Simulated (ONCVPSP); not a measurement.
# Pseudopotential generation for Ga: ONCV, LDA (Perdew-Wang 92)

Do these settings give a usable potential? It is generated, then checked for transferability, scattering, ghosts and hardness.

The numbers are computed with ONCVPSP 4.0.1.1 (patched build) (LDA (Perdew-Wang 92), scalar-relativistic, spin-unpolarised reference atom).

## 1. The design

The settings as typed:

```json
{
  "element": "gallium (Ga, Z = 31)",
  "type": "optimised norm-conserving Vanderbilt (ONCV)",
  "frozen core": "[Ne]",
  "valence charge": "21",
  "reference configuration": "3s2 3p6 3d10 4s1 (charge +2)",
  "partial waves": "3s+4s: rc 1.15 bohr, ncon 3, nbas 8, qcut 11.9 1/bohr, 2 projectors; 3p: rc 0.70 bohr, ncon 3, nbas 6, qcut 13.8 1/bohr, 2 projectors, debl 0.5 Ha; 3d: rc 0.80 bohr, ncon 5, nbas 9, qcut 20.5 1/bohr, 2 projectors, debl 0.8 Ha",
  "local potential": "polynomial inside 0.70 bohr (lpopt 5, dvloc0 -1 Ha)",
  "core correction": "Teter function fitted to the true core (icmod 2), fcfact 0.5"
}
```

The outer shells as boxes (Hund's rule for the drawing; the calculation is spin-unpolarised):

```
[Ne] core
3s [↑↓]
3p [↑↓][↑↓][↑↓]
3d [↑↓][↑↓][↑↓][↑↓][↑↓]
4s [↑ ]
```

The nodes and maxima of the atom's own shells, from an earlier all-electron run, set the scale for the radii.

All-electron outer shells of the reference configuration (LDA (PZ), scalar-relativistic, ld1.x):

| shell | level (eV) | outermost node (bohr) | outermost maximum (bohr) |
| --- | --- | --- | --- |
| 2p | -1118.60 | – | 0.15 |
| 3s | -167.91 | 0.27 | 0.56 |
| 3p | -119.13 | 0.24 | 0.56 |
| 3d | -39.74 | – | 0.53 |
| 4s | -26.48 | 0.80 | 1.78 |
| 4p | -18.04 | 0.86 | 2.10 |

## 2. The generation run

Contents of Ga.dat:

```
# ATOM AND REFERENCE CONFIGURATION
# atsym  z   nc   nv     iexc    psfile
  Ga 31.00    3    4  -001012      upf
#
#   n    l    f
    1    0    2.00
    2    0    2.00
    2    1    6.00
    3    0    2.00
    3    1    6.00
    3    2   10.00
    4    0    1.00
#
# PSEUDOPOTENTIAL AND OPTIMIZATION
# lmax
    2
#
#   l,   rc,      ep,       ncon, nbas, qcut
    0    1.15    0.00    3    8   11.90
    1    0.70    0.00    3    6   13.80
    2    0.80    0.00    5    9   20.50
#
# LOCAL POTENTIAL
# lloc, lpopt,  rc(5),   dvloc0
    4    5    0.70   -1.00
#
# VANDERBILT-KLEINMAN-BYLANDER PROJECTORs
# l, nproj, debl
    0    2    2.00
    1    2    0.50
    2    2    0.80
#
# MODEL CORE CHARGE
# icmod, fcfact, rcfact
    2    0.50    1.00
#
# LOG DERIVATIVE ANALYSIS
# epsh1, epsh2, depsh
   -8.00    5.00    0.04
#
# OUTPUT GRID
# rlmax, drl
    6.00    0.01
#
# TEST CONFIGURATIONS
# ncnf
    4
# nvcnf
#   n    l    f
    5
    3    0    2.00
    3    1    6.00
    3    2   10.00
    4    0    2.00
    4    1    1.00
#
    4
    3    0    2.00
    3    1    6.00
    3    2   10.00
    4    0    2.00
#
    4
    3    0    2.00
    3    1    6.00
    3    2   10.00
    4    0    0.00
#
    5
    3    0    2.00
    3    1    6.00
    3    2   10.00
    4    0    0.00
    4    1    3.00
#
```

Started as:

```
oncvpsp.x < Ga.dat > Ga.out
```

What the program wrote to Ga.out (without the consistency checks and plot data):

```text
ONCVPSP  (Optimized Norm-Conservinng Vanderbilt PSeudopotential)
scalar-relativistic version 4.0.1.1, modified

#   n    l    f        energy (Ha)
    1    0    2.00    -3.7599647E+02
    2    0    2.00    -4.7054408E+01
    2    1    6.00    -4.1107728E+01
    3    0    2.00    -6.1706097E+00
    3    1    6.00    -4.3781258E+00
    3    2   10.00    -1.4604918E+00
    4    0    1.00    -9.7284790E-01

Reference configufation results
  iterations    25
  all-electron total energy (Ha)   -1.94011573D+03

Begin loop to  construct optimized pseudo wave functions
and semi-local pseudopoentials for all angular momenta

Calculating optimized projector #   1

 for l=   0

    Fraction of norm inside rc  0.962039
    Optimizing pswf for qcut=  11.91 a_B^-1,  ecut=  70.97 Ha
    Residual kinetic energy error=  1.50D-07 Ha

    Energy error per electron        Cutoff
         Ha          eV             Ha
         0.01000     0.27211       28.25
         0.00100     0.02721       42.32
         0.00010     0.00272       52.12
         0.00001     0.00027       59.47

Calculating optimized projector #   2

 for l=   0

    Fraction of norm inside rc  0.074448
    Optimizing pswf for qcut=  11.91 a_B^-1,  ecut=  70.97 Ha
    Residual kinetic energy error=  1.61D-07 Ha

    Energy error per electron        Cutoff
         Ha          eV             Ha
         0.01000     0.27211       13.47
         0.00100     0.02721       38.81
         0.00010     0.00272       50.65
         0.00001     0.00027       59.16

WARNING wellstate: negative energy specified for n= 4 l=  1
WARNING scattering state with energy  0.25000000
WARNING will be used for the first projector

   Wellstate for l =  1  n =  5
     eigenvalue =   0.2500
     asymptotic potential =   0.7500
     half-point radius =  3.5475

Calculating optimized projector #   1

 for l=   1

    Fraction of norm inside rc  0.589318
    Optimizing pswf for qcut=  13.80 a_B^-1,  ecut=  95.26 Ha
    Residual kinetic energy error=  1.58D-04 Ha

    Energy error per electron        Cutoff
         Ha          eV             Ha
         0.01000     0.27211       41.07
         0.00100     0.02721       65.22
         0.00010     0.00272      130.96
         0.00001     0.00027      326.25

Calculating optimized projector #   2

 for l=   1

    Fraction of norm inside rc  0.017565
    Optimizing pswf for qcut=  13.80 a_B^-1,  ecut=  95.26 Ha
    Residual kinetic energy error=  1.18D-05 Ha

    Energy error per electron        Cutoff
         Ha          eV             Ha
         0.01000     0.27211       28.52
         0.00100     0.02721       40.75
         0.00010     0.00272       52.97
         0.00001     0.00027       97.22

WARNING wellstate: negative energy specified for n= 4 l=  2
WARNING scattering state with energy  0.25000000
WARNING will be used for the first projector

   Wellstate for l =  2  n =  4
     eigenvalue =   0.2500
     asymptotic potential =   0.7500
     half-point radius =  2.1501

Calculating optimized projector #   1

 for l=   2

    Fraction of norm inside rc  0.598182
    Optimizing pswf for qcut=  20.50 a_B^-1,  ecut= 210.10 Ha
    Residual kinetic energy error=  5.31D-06 Ha

    Energy error per electron        Cutoff
         Ha          eV             Ha
         0.01000     0.27211      139.48
         0.00100     0.02721      166.40
         0.00010     0.00272      187.06
         0.00001     0.00027      204.90

Calculating optimized projector #   2

 for l=   2

    Fraction of norm inside rc  0.052784
    Optimizing pswf for qcut=  20.50 a_B^-1,  ecut= 210.10 Ha
    Residual kinetic energy error=  1.13D-06 Ha

    Energy error per electron        Cutoff
         Ha          eV             Ha
         0.01000     0.27211      111.96
         0.00100     0.02721      146.56
         0.00010     0.00272      172.63
         0.00001     0.00027      193.14

Construct Vanderbilt / Kleinmman-Bylander projectors

B matrix Hermiticity error, ll=   0
   1   2    9.0154E-04

  Orthonormal projector coefficients  2.1503E+01  3.4430E+00

B matrix Hermiticity error, ll=   1
   1   2   -5.4379E-04

  Orthonormal projector coefficients  1.2310E+01  2.1733E+00

B matrix Hermiticity error, ll=   2
   1   2    2.3476E-04

  Orthonormal projector coefficients -2.5002E+01 -5.8131E+00

Model core correction analysis
  based on d2Exc/dn_idn_j

d2excae - all-electron derivatives

   -4.294330D-02   -4.050149D-02   -3.259591D-02   -3.539772D-03
   -4.050157D-02   -3.924947D-02   -3.199511D-02   -4.237006D-03
   -3.259613D-02   -3.199524D-02   -3.036737D-02   -8.848957D-03
   -3.539653D-03   -4.236649D-03   -8.845023D-03   -5.090161D-02

d2excps - pseudofunction derivatives with no core correction

   -4.836043D-02   -4.273870D-02   -3.754834D-02   -4.246106D-03
   -4.273891D-02   -4.171850D-02   -3.640233D-02   -4.406932D-03
   -3.754861D-02   -3.640245D-02   -3.375998D-02   -9.224864D-03
   -4.246123D-03   -4.406577D-03   -9.220939D-03   -5.097806D-02

rms 2nd derivative error    3.022901E-03

amplitude prefactor, scale prefactor
    9.3911    1.2228

d2excps - pseudofunction derivatives with core correction

   -3.999353D-02   -3.915283D-02   -3.394535D-02   -3.431304D-03
   -3.915279D-02   -3.966728D-02   -3.423414D-02   -4.068226D-03
   -3.394544D-02   -3.423427D-02   -3.143487D-02   -8.886124D-03
   -3.431174D-03   -4.067864D-03   -8.882191D-03   -5.089843D-02

rms 2nd derivative error    1.308739E-03

Pseudoatom total energy -258.769348

Diagnostic tests using Vanderbilt-Kleinman-Bylander pseudopotentials
  1 or more projectors used as specified by nproj input data

   l    rcore       rmatch      e in        delta e   norm test  slope test

   0   1.1567361   1.1918571  -6.1706097   0.0000143   1.0002863   1.0002611
   0   1.1567361   1.1918571  -0.9728479   0.0000154   1.0000611   1.0000416

   1   0.7040474   0.7254238  -4.3781258  -0.0000212   1.0002733   1.0004220
   1   0.7040474   0.7254238   0.2500000   0.0001914   1.0006855   1.0006855

   2   0.8030775   0.8274607  -1.4604918  -0.0000193   1.0002049   1.0001956
   2   0.8030775   0.8274607   0.2500000  -0.0000557   1.0004489   1.0004489

 Testing for bound ghosts
   n   l    E NL Schr. Eq   E Basis Diag.   E Cutoff

   1   0       -6.170595       -6.170597    197.63
   2   0       -0.972832       -0.880498    197.63

   2   1       -4.378147       -4.371244    310.53

   3   2       -1.460511       -1.435860    686.58

 Testing for highly-localized positive-energy ghosts
       l    <radius>/rc     E Basis Diag.   E Cutoff

Test configuration 0

   n   l     f        eae           eps        diff
   1   0  2.0000 -375.99646883
   2   0  2.0000  -47.05440791
   2   1  6.0000  -41.10772807
   3   0  2.0000   -6.17060971   -6.17059538    1.43D-05
   3   1  6.0000   -4.37812580   -4.37814704   -2.12D-05
   3   2 10.0000   -1.46049178   -1.46051107   -1.93D-05
   4   0  1.0000   -0.97284790   -0.97283245    1.54D-05

    Total energies and differences
      AE_ref= -1.94011573D+03  AE_tst= -1.94011573D+03  dif=  0.00D+00
      PS_ref= -2.58769348D+02  PS_tst= -2.58769348D+02  dif=  1.14D-13
      PSP excitation error= -1.14D-13

Test configuration 1

   n   l     f        eae           eps        diff
   1   0  2.0000 -375.23552841
   2   0  2.0000  -46.30634082
   2   1  6.0000  -40.35840439
   3   0  2.0000   -5.41814329   -5.41853482   -3.92D-04
   3   1  6.0000   -3.62566127   -3.62597870   -3.17D-04
   3   2 10.0000   -0.71319787   -0.71302370    1.74D-04
   4   0  2.0000   -0.33700069   -0.33701805   -1.74D-05
   4   1  1.0000   -0.10043957   -0.10043956    1.46D-08

    Total energies and differences
      AE_ref= -1.94011573D+03  AE_tst= -1.94112195D+03  dif= -1.01D+00
      PS_ref= -2.58769348D+02  PS_tst= -2.59775676D+02  dif= -1.01D+00
      PSP excitation error=  1.14D-04

Test configuration 2

   n   l     f        eae           eps        diff
   1   0  2.0000 -375.54539847
   2   0  2.0000  -46.61323029
   2   1  6.0000  -40.66569455
   3   0  2.0000   -5.72570955   -5.72588119   -1.72D-04
   3   1  6.0000   -3.93332765   -3.93356503   -2.37D-04
   3   2 10.0000   -1.02004809   -1.01988865    1.59D-04
   4   0  2.0000   -0.61200832   -0.61202230   -1.40D-05

    Total energies and differences
      AE_ref= -1.94011573D+03  AE_tst= -1.94090577D+03  dif= -7.90D-01
      PS_ref= -2.58769348D+02  PS_tst= -2.59559466D+02  dif= -7.90D-01
      PSP excitation error=  8.39D-05

Test configuration 3

   n   l     f        eae           eps        diff
   1   0  2.0000 -376.49460957
   2   0  2.0000  -47.53861678
   2   1  6.0000  -41.59314230
   3   0  2.0000   -6.65909580   -6.65891477    1.81D-04
   3   1  6.0000   -4.86628569   -4.86603619    2.50D-04
   3   2 10.0000   -1.94221891   -1.94252237   -3.03D-04

    Total energies and differences
      AE_ref= -1.94011573D+03  AE_tst= -1.93895460D+03  dif=  1.16D+00
      PS_ref= -2.58769348D+02  PS_tst= -2.57608137D+02  dif=  1.16D+00
      PSP excitation error= -7.46D-05

Test configuration 4

   n   l     f        eae           eps        diff
   1   0  2.0000 -375.37015375
   2   0  2.0000  -46.43507285
   2   1  6.0000  -40.48722426
   3   0  2.0000   -5.55220040   -5.55287611   -6.76D-04
   3   1  6.0000   -3.75949739   -3.75977142   -2.74D-04
   3   2 10.0000   -0.84324563   -0.84334371   -9.81D-05
   4   1  3.0000   -0.15237572   -0.15237121    4.51D-06

    Total energies and differences
      AE_ref= -1.94011573D+03  AE_tst= -1.94062411D+03  dif= -5.08D-01
      PS_ref= -2.58769348D+02  PS_tst= -2.59277758D+02  dif= -5.08D-01
      PSP excitation error=  3.12D-05
```

It took 6.5 s on 1 thread of Neoverse-N1, shared host.

The projector energies used in the p channel were -4.378, 0.250 Ha; the program set a typed value aside. The projector energies used in the d channel were -1.460, 0.250 Ha; the program set a typed value aside.

All-electron and pseudo partial waves u(r) = r·R(r), from the program's wave files:

```
r (bohr)    3p AE   3p PS
   0.057  -0.4482  0.0350
   0.115  -0.6947  0.1377
   0.172  -0.4983  0.2934
   0.230  -0.0781  0.4889
   0.288   0.3733  0.6990
   0.345   0.7491  0.8966
   0.402   1.0239  1.0659
   0.460   1.2003  1.1950
   0.518   1.2876  1.2726
   0.575   1.3070  1.2977
   0.632   1.2797  1.2771
   0.690   1.2195  1.2191
   0.747   1.1411  1.1408
   0.805   1.0509  1.0506
   0.862   0.9584  0.9581
   0.920   0.8647  0.8645
   0.977   0.7761  0.7759
   1.035   0.6911  0.6909
   1.092   0.6137  0.6136
   1.150   0.5416  0.5415
   1.208   0.4763  0.4762
   1.265   0.4186  0.4185
   1.322   0.3670  0.3669
   1.380   0.3202  0.3201
   1.438   0.2789  0.2788
   1.495   0.2430  0.2430
```

Densities times 4π (e/bohr³); a dash where the program caps the true core:

```
r (bohr)  pseudo valence  true core  model core
   0.057           25.83          –        1168
   0.172           61.88       1245       641.7
   0.288           122.9      194.9       175.8
   0.402           130.5      22.73        19.6
   0.518           95.96      2.312      0.2586
   0.632           61.21      0.238     0.02638
   0.747            36.2    0.02413   0.0001146
   0.862           20.64   0.002435   0.0008175
   0.977            11.7  0.0002511    6.32e-05
   1.092           6.733   2.61e-05   2.491e-05
   1.208           3.974  2.713e-06           0
   1.322           2.458  3.339e-07           0
   1.438           1.568          0           0
```

## 3. The configuration tests of the same run

Excitation and ionisation energies from 3s2 3p6 3d10 4s1, with the error of the potential.

| valence configuration | charge | ΔE all-electron (eV) | error AE − PS (meV) |
| --- | --- | --- | --- |
| 3s2 3p6 3d10 4s2 4p1 | 0 | -27.380 | +3.1 |
| 3s2 3p6 3d10 4s2 | +1 | -21.498 | +2.3 |
| 3s2 3p6 3d10 4s0 | +3 | 31.596 | -2.0 |
| 3s2 3p6 3d10 4s0 4p3 | 0 | -13.834 | +0.8 |

## 4. Logarithmic derivatives

Taken from the files of the generation run. The phase is arctan(r·R′/R) of the radial function R, unwrapped, with energies in Ha. A pole is an energy at which the radial function vanishes at the test radius. The pseudo phase is shifted by a multiple of π to meet the all-electron one at the reference energy. Levels narrower than the energy grid can be missing from the poles. The last column is the largest difference on the grid between −0.5 and +0.5 Ha.

| channel | radius (bohr) | reference (Ha) | poles AE | poles PS | window around the reference with phases within 0.05 rad (Ha) | largest difference near zero (rad) |
| --- | --- | --- | --- | --- | --- | --- |
| s | 1.17 | -0.97 | -5.57 | -5.57 | the whole range | 0.000 |
| p | 0.71 | -4.38 | 4.17 | 4.16 | the whole range | 0.000 |
| d | 0.81 | -1.46 | 2.38 | 2.38 | the whole range | 0.000 |

Phases (rad) along the scan:

```
E (Ha)    s AE    s PS    d AE    d PS
 -7.96   0.960   0.960   1.003   1.003
 -7.24   0.449   0.449   0.938   0.938
 -6.52  -1.004  -1.004   0.851   0.851
 -5.80  -1.504  -1.504   0.729   0.729
 -5.08  -1.665  -1.665   0.554   0.554
 -4.36  -1.757  -1.758   0.298   0.298
 -3.64  -1.831  -1.831  -0.054  -0.054
 -2.92  -1.903  -1.903  -0.452  -0.452
 -2.20  -1.988  -1.988  -0.793  -0.793
 -1.48  -2.100  -2.100  -1.040  -1.040
 -0.76  -2.265  -2.265  -1.210  -1.210
 -0.04  -2.529  -2.529  -1.331  -1.331
  0.68  -2.950  -2.950  -1.421  -1.421
  1.40  -3.470  -3.472  -1.492  -1.492
  2.12  -3.884  -3.887  -1.552  -1.552
  2.84  -4.140  -4.143  -1.603  -1.603
  3.56  -4.297  -4.300  -1.650  -1.650
  4.28  -4.400  -4.403  -1.696  -1.696
  5.00  -4.472  -4.475  -1.741  -1.741
```

## 5. Plane-wave cutoff and ghosts

From the same output: the cutoffs (Ha) at which the residual kinetic energy of the hardest occupied pseudo-wave falls to 1 and 0.1 mHa per electron are 166 Ha and 187 Ha.

The program's own ghost test: no bound ghost flagged; no localised positive-energy state flagged.

Cutoff (Ha) at which the first wave of each channel reaches a given error (Ha per electron):

```
  error     s      p      d
1.0e-02  28.3   41.1  139.5
3.2e-03  36.5   45.8  153.2
1.0e-03  42.3   65.2  166.4
3.2e-04  47.6   85.2  177.1
1.0e-04  52.1  131.0  187.1
3.2e-05  56.1  228.7  195.3
1.0e-05  59.5  326.3  204.9
```

## 6. Outcome

| quantity | value |
| --- | --- |
| cutoffs for 1 and 0.1 mHa per electron, occupied waves | 166 Ha and 187 Ha |
| bound ghosts | none found |
| GHOST(+) flags | none at low energy |
| largest test error (AE − PS) | +3.1 meV, for 3s2 3p6 3d10 4s2 4p1 |
| largest phase difference near zero energy, channels read | 0.000 rad |
| rms error of d²Exc/dn², without and with the model core | 3.02 and 1.31 mHa |
| projector energies reset by the program | p: -4.378, 0.250 Ha; d: -1.460, 0.250 Ha |

What this shows: By total energies transferability is very good: the largest error is 3.1 meV on 27.4 eV, for 3s2 3p6 3d10 4s2 4p1. By its cutoff, 166 Ha for the looser tolerance, it is very hard. At the looser tolerance the 3d wave is the slowest; 3p needs 65 Ha. It is free of bound ghosts as far as tested. Near zero energy the phases of the channels with partial waves agree within 0.001 rad.
